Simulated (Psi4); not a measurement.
# CH4FGeN (SMILES [H]/N=[C](/F)[GeH3]) at revPBE/6-31G(d) (spherical functions), part 2 of 2

Psi4 1.11. The steps go on from the part before.

### Step 3. The doublet cation: the energy at U-revPBE/6-31G(d) (spherical functions)

Input file job.json:

```json
{
  "schema_name": "qcschema_input",
  "schema_version": 1,
  "molecule": {
    "schema_name": "qcschema_molecule",
    "schema_version": 2,
    "symbols": ["N", "C", "F", "Ge", "H", "H", "H", "H"],
    "geometry": [3.58273176, 0.42008612, -0.65856955, 1.71606029, 0.05158952, 0.72867839, 2.14937449, -0.24018419, 3.21706975, -1.92733167, -0.19615357, -0.06708528, 3.05606509, 0.61491688, -2.49424951, -3.33763428, 1.90276523, 1.34227247, -2.17261813, 0.13530439, -2.93644543, -2.89260378, -2.79603877, 0.76288244],
    "molecular_charge": 1,
    "molecular_multiplicity": 2,
    "fix_symmetry": "c1"
  },
  "driver": "energy",
  "model": {
    "method": "revpbe",
    "basis": "6-31G*"
  },
  "keywords": {
    "reference": "uks",
    "puream": true,
    "e_convergence": 1e-09,
    "d_convergence": 1e-08,
    "scf_type": "pk",
    "dft_radial_points": 99,
    "dft_spherical_points": 590,
    "maxiter": 100
  }
}
```

Started as:

```bash
$ psi4 --qcschema job.json -n 1 --memory 2200MB
```

stdout:

```text
Psi4 1.11 release

   => Loading Basis Set <=

    Name: 6-31G*
    Role: ORBITAL
    Keyword: BASIS

         ---------------------------------------------------------
                                   SCF
                              UKS Reference
                        1 Threads,   2098 MiB Core
         ---------------------------------------------------------

  ==> Geometry <==

    Molecular point group: c1
    Full point group: C1

    Geometry (in Bohr), charge = 1, multiplicity = 2:

       Center              X                  Y                   Z               Mass
    ------------   -----------------  -----------------  -----------------  -----------------
         N            3.877659989973     0.523422522456    -1.084182091111    14.003074004430
         C            2.010988519973     0.154925922456     0.303065848889    12.000000000000
         F            2.444302719973    -0.136847787544     2.791457208889    18.998403162730
         GE          -1.632403440027    -0.092817167544    -0.492697821111    73.921177761000
         H            3.350993319973     0.718253282456    -2.919862051111     1.007825032230
         H           -3.042706050027     2.006101632456     0.916659928889     1.007825032230
         H           -1.877689900027     0.238640792456    -3.362057971111     1.007825032230
         H           -2.597675550027    -2.692702367544     0.337269898889     1.007825032230

  Running in c1 symmetry.

  Rotational constants: A =      0.33331  B =      0.09220  C =      0.07425 [cm^-1]
  Rotational constants: A =   9992.37430  B =   2764.16750  C =   2226.07390 [MHz]
  Nuclear repulsion =  257.992180007590889

  Charge       = 1
  Multiplicity = 2
  Electrons    = 57
  Nalpha       = 29
  Nbeta        = 28

  ==> Algorithm <==

  SCF Algorithm Type is PK.
  DIIS enabled.
  MOM disabled.
  Fractional occupation disabled.
  Guess Type is SAD.
  Energy threshold   = 1.00e-09
  Density threshold  = 1.00e-08
  Integral threshold = 1.00e-12

  ==> Primary Basis <==

  Basis Set: 6-31G*
    Blend: 6-31G*
    Number of shells: 38
    Number of basis functions: 82
    Number of Cartesian functions: 88
    Spherical Harmonics?: true
    Max angular momentum: 2

  ==> DFT Potential <==

   => LibXC <=

    Version 7.1.2

   => Composite Functional: REVPBE <=

    revPBE GGA Exchange-Correlation Functional

    Deriv               =              1
    GGA                 =           TRUE
    Meta                =          FALSE

    Exchange Hybrid     =          FALSE
    MP2 Hybrid          =          FALSE

   => Exchange Functionals <=

    1.0000   XC_GGA_X_PBE_R

   => Correlation Functionals <=

    1.0000     XC_GGA_C_PBE

   => LibXC Density Thresholds  <==

    XC_GGA_C_PBE:  1.00E-12
    XC_GGA_X_PBE_R:  1.00E-15

   => Molecular Quadrature <=

    Radial Scheme          =       TREUTLER
    Pruning Scheme         =           NONE
    Nuclear Scheme         =       TREUTLER

    Blocking Scheme        =         OCTREE
    BS radius alpha        =              1
    Pruning alpha          =              1
    Radial Points          =             99
    Spherical Points       =            590
    Total Points           =         445224
    Total Blocks           =           3188
    Max Points             =            256
    Max Functions          =             80
    Weights Tolerance      =       1.00E-15

  ==> Integral Setup <==

  Using in-core PK algorithm.
   Calculation information:
      Number of atoms:                   8
      Number of AO shells:              38
      Number of primitives:            104
      Number of atomic orbitals:        88
      Number of basis functions:        82

      Integral cutoff                 1.00e-12
      Number of threads:                 1

  Performing in-core PK
  Using 11583812 doubles for integral storage.
  We computed 246649 shell quartets total.
  Whereas there are 274911 unique shell quartets.

  ==> DiskJK: Disk-Based J/K Matrices <==

    J tasked:                  Yes
    K tasked:                   No
    wK tasked:                  No
    Memory [MiB]:              779
    Schwarz Cutoff:          1E-12

  Cached 100.0% of DFT collocation blocks in 0.776 [GiB].

  Minimum eigenvalue in the overlap matrix is 5.2019403963E-03.
  Reciprocal condition number of the overlap matrix is 1.1843720718E-03.
    Using symmetric orthogonalization.

  ==> Pre-Iterations <==

  SCF Guess: Superposition of Atomic Densities via on-the-fly atomic UHF (no occupation information).

   -------------------------
    Irrep   Nso     Nmo
   -------------------------
     A         82      82
   -------------------------
    Total      82      82
   -------------------------

  ==> Iterations <==

                        Total Energy        Delta E     RMS |[F,P]|

   @UKS iter SAD: -2268.33339300096713   -2.26833e+03   0.00000e+00
   @UKS iter   1: -2269.37625532858510   -1.04286e+00   3.52988e-02 ADIIS/DIIS
   @UKS iter   2: -2244.44836867194590    2.49279e+01   1.34363e-01 ADIIS
   @UKS iter   3: -2269.26750830624587   -2.48191e+01   3.55661e-02 ADIIS/DIIS
   @UKS iter   4: -2270.32882521329793   -1.06132e+00   1.52979e-02 ADIIS/DIIS
   @UKS iter   5: -2271.09579651596277   -7.66971e-01   5.25503e-03 ADIIS/DIIS
   @UKS iter   6: -2271.19706956171103   -1.01273e-01   6.46798e-04 ADIIS/DIIS
   @UKS iter   7: -2271.19552625545521    1.54331e-03   9.87790e-04 ADIIS/DIIS
   @UKS iter   8: -2271.19889433223625   -3.36808e-03   1.98751e-04 ADIIS/DIIS
   @UKS iter   9: -2271.19899812660606   -1.03794e-04   6.40752e-05 DIIS
   @UKS iter  10: -2271.19901477194617   -1.66453e-05   3.37653e-05 DIIS
   @UKS iter  11: -2271.19901956187459   -4.78993e-06   1.38300e-05 DIIS
   @UKS iter  12: -2271.19902024691601   -6.85041e-07   1.90642e-06 DIIS
   @UKS iter  13: -2271.19902026988802   -2.29720e-08   4.95928e-07 DIIS
   @UKS iter  14: -2271.19902027239959   -2.51157e-09   2.00324e-07 DIIS
   @UKS iter  15: -2271.19902027268427   -2.84672e-10   1.01793e-07 DIIS
   @UKS iter  16: -2271.19902027276248   -7.82165e-11   4.31176e-08 DIIS
   @UKS iter  17: -2271.19902027277749   -1.50067e-11   1.14506e-08 DIIS
   @UKS iter  18: -2271.19902027277612    1.36424e-12   4.73286e-09 DIIS
  Energy and wave function converged.

  ==> Post-Iterations <==

   Electrons on quadrature grid:
      Nalpha   =   28.9999994948 ; deviation = -5.052e-07
      Nbeta    =   27.9999995497 ; deviation = -4.503e-07
      Ntotal   =   56.9999990445 ; deviation = -9.555e-07

   @Spin Contamination Metric:   3.447997947E-03
   @S^2 Expected:                7.500000000E-01
   @S^2 Observed:                7.534479979E-01
   @S   Expected:                5.000000000E-01
   @S   Observed:                5.000000000E-01

    Orbital Energies [Eh]
    ---------------------

    Alpha Occupied:

       1A   -397.310309     2A    -49.433123     3A    -44.042586
       4A    -44.040074     5A    -44.040036     6A    -24.562935
       7A    -14.338570     8A    -10.306411     9A     -6.237634
      10A     -4.454738    11A     -4.446675    12A     -4.446659
      13A     -1.388167    14A     -1.339344    15A     -1.335858
      16A     -1.335453    17A     -1.329789    18A     -1.329428
      19A     -1.142230    20A     -0.837831    21A     -0.785245
      22A     -0.724423    23A     -0.666758    24A     -0.662827
      25A     -0.597629    26A     -0.556750    27A     -0.536741
      28A     -0.527549    29A     -0.524090

    Alpha Virtual:

      30A     -0.315195    31A     -0.212239    32A     -0.178533
      33A     -0.174228    34A     -0.140263    35A     -0.139756
      36A     -0.074356    37A     -0.047457    38A     -0.038150
      39A     -0.033141    40A     -0.002073    41A      0.118592
      42A      0.164289    43A      0.207839    44A      0.310533
      45A      0.323330    46A      0.352571    47A      0.380710
      48A      0.404943    49A      0.423720    50A      0.458730
      51A      0.489268    52A      0.581943    53A      0.594095
      54A      0.688708    55A      0.793058    56A      0.823712
      57A      0.832271    58A      0.943221    59A      0.957257
      60A      1.025381    61A      1.103584    62A      1.145338
      63A      1.207721    64A      1.340312    65A      1.388658
      66A      1.408210    67A      1.526411    68A      1.534421
      69A      1.711935    70A      1.756479    71A      1.978815
      72A      2.007248    73A      2.036950    74A      2.191551
      75A      2.301681    76A      2.495575    77A      2.720248
      78A      2.996479    79A      3.032858    80A      3.103497
      81A      3.130434    82A      3.134265

    Beta Occupied:

       1A   -397.310083     2A    -49.432956     3A    -44.042071
       4A    -44.039946     5A    -44.039905     6A    -24.560596
       7A    -14.327471     8A    -10.304922     9A     -6.237245
      10A     -4.453844    11A     -4.446493    12A     -4.446476
      13A     -1.382735    14A     -1.337651    15A     -1.334910
      16A     -1.334545    17A     -1.329538    18A     -1.329289
      19A     -1.123584    20A     -0.825307    21A     -0.773653
      22A     -0.713669    23A     -0.663940    24A     -0.644791
      25A     -0.575432    26A     -0.548297    27A     -0.521574
      28A     -0.521350

    Beta Virtual:

      29A     -0.491779    30A     -0.305178    31A     -0.204082
      32A     -0.172464    33A     -0.168619    34A     -0.137484
      35A     -0.133950    36A     -0.067341    37A     -0.044836
      38A     -0.036518    39A     -0.030726    40A      0.003504
      41A      0.128973    42A      0.168362    43A      0.219923
      44A      0.322952    45A      0.328465    46A      0.357775
      47A      0.383730    48A      0.423262    49A      0.445498
      50A      0.465775    51A      0.498528    52A      0.592645
      53A      0.606506    54A      0.708714    55A      0.798348
      56A      0.829709    57A      0.834608    58A      0.947553
      59A      0.964696    60A      1.035998    61A      1.111938
      62A      1.153694    63A      1.215589    64A      1.371562
      65A      1.414995    66A      1.415573    67A      1.532398
      68A      1.539676    69A      1.719744    70A      1.761214
      71A      1.997664    72A      2.016428    73A      2.061491
      74A      2.201180    75A      2.322627    76A      2.522533
      77A      2.724565    78A      2.997432    79A      3.034832
      80A      3.105431    81A      3.131501    82A      3.137545

    Final Occupation by Irrep:
              A
    DOCC [    28 ]
    SOCC [     1 ]
    NA   [    29 ]
    NB   [    28 ]

  @UKS Final Energy: -2271.19902027277612

   => Energetics <=

    Nuclear Repulsion Energy =            257.9921800075908891
    One-Electron Energy =               -3660.0283714198690177
    Two-Electron Energy =                1233.5218766293751287
    DFT Exchange-Correlation Energy =    -102.6847054898732807
    Empirical Dispersion Energy =           0.0000000000000000
    VV10 Nonlocal Energy =                  0.0000000000000000
    Total Energy =                      -2271.1990202727761243

  UHF NO Occupations:
  HONO-2 :   27  A 1.9992945
  HONO-1 :   28  A 1.9992757
  HONO-0 :   29  A 1.0000000
  LUNO+0 :   30  A 0.0007243
  LUNO+1 :   31  A 0.0007055
  LUNO+2 :   32  A 0.0000945
  LUNO+3 :   33  A 0.0000748

Computation Completed

Properties will be evaluated at   0.000000,   0.000000,   0.000000 [a0]

Properties computed using the SCF density matrix

 Multipole Moments:

 ------------------------------------------------------------------------------------
     Multipole            Electronic (a.u.)      Nuclear  (a.u.)        Total (a.u.)
 ------------------------------------------------------------------------------------

 L = 1.  Multiply by 2.5417464519 to convert [e a0] to [Debye]
 Dipole X            :         -4.3471770            4.8042873            0.4571103
 Dipole Y            :         -0.5043931            0.6620271            0.1576340
 Dipole Z            :          0.6023148           -1.4420851           -0.8397703
 Magnitude           :                                                    0.9690266

 ------------------------------------------------------------------------------------

	total time  =         21 seconds =       0.35 minutes

    Psi4 run time: 0:00:22.11
```

The result, in JSON:

```text
{
 "driver": "energy",
 "model": {
  "method": "revpbe",
  "basis": "6-31G*"
 },
 "success": true,
 "return_result": -2271.199020272776,
 "properties": {
  "calcinfo_nbasis": 82,
  "calcinfo_nmo": 82,
  "calcinfo_nalpha": 29,
  "calcinfo_nbeta": 28,
  "calcinfo_natom": 8,
  "nuclear_repulsion_energy": 257.9921800075909,
  "return_energy": -2271.199020272776,
  "scf_one_electron_energy": -3660.028371419869,
  "scf_two_electron_energy": 1233.5218766293751,
  "scf_xc_energy": -102.68470548987328,
  "scf_dipole_moment": [0.45711028370293505, 0.15763395883698006, -0.8397703485958091],
  "scf_total_energy": -2271.199020272776,
  "scf_iterations": 18
 }
}
```

It took 23 s on 1 thread of Intel Xeon Platinum 8488C (Sapphire Rapids), shared host; peak memory 1.1 GiB.

### Step 4. Outcome

The summary covers parts 1 to 2.

Level: revPBE/6-31G* (spherical functions).

| quantity | value |
| --- | --- |
| singlet CH4FGeN: total energy | -2271.56293 Eh |
| singlet CH4FGeN: dipole moment | 2.54 D |
| singlet CH4FGeN: HOMO energy | -6.32 eV |
| singlet CH4FGeN: LUMO energy | -1.14 eV |
| singlet CH4FGeN: HOMO–LUMO gap | 5.18 eV |
| singlet CH4FGeN: largest force on an atom | 1.749 eV/Å |
| doublet cation: total energy | -2271.19902 Eh |
| doublet cation: HOMO energy (highest over α and β) | -14.19 eV |
| doublet cation: LUMO energy (lowest over α and β) | -13.38 eV |
| doublet cation: ⟨S²⟩ | 0.753 |
| vertical ionisation energy (to the doublet cation) | 9.902 eV |

In words: Removing an electron at fixed nuclei costs 9.90 eV (228 kcal/mol). The largest force (singlet CH4FGeN) is 1.75 eV/Å: the shape isn't a stationary point for this species at this level. The negative HOMO energy of the first species, 6.32 eV, lies 3.58 eV below that difference. With no_com the log's rotational constants are taken about the origin, not the centre of mass, so they aren't the molecule's.
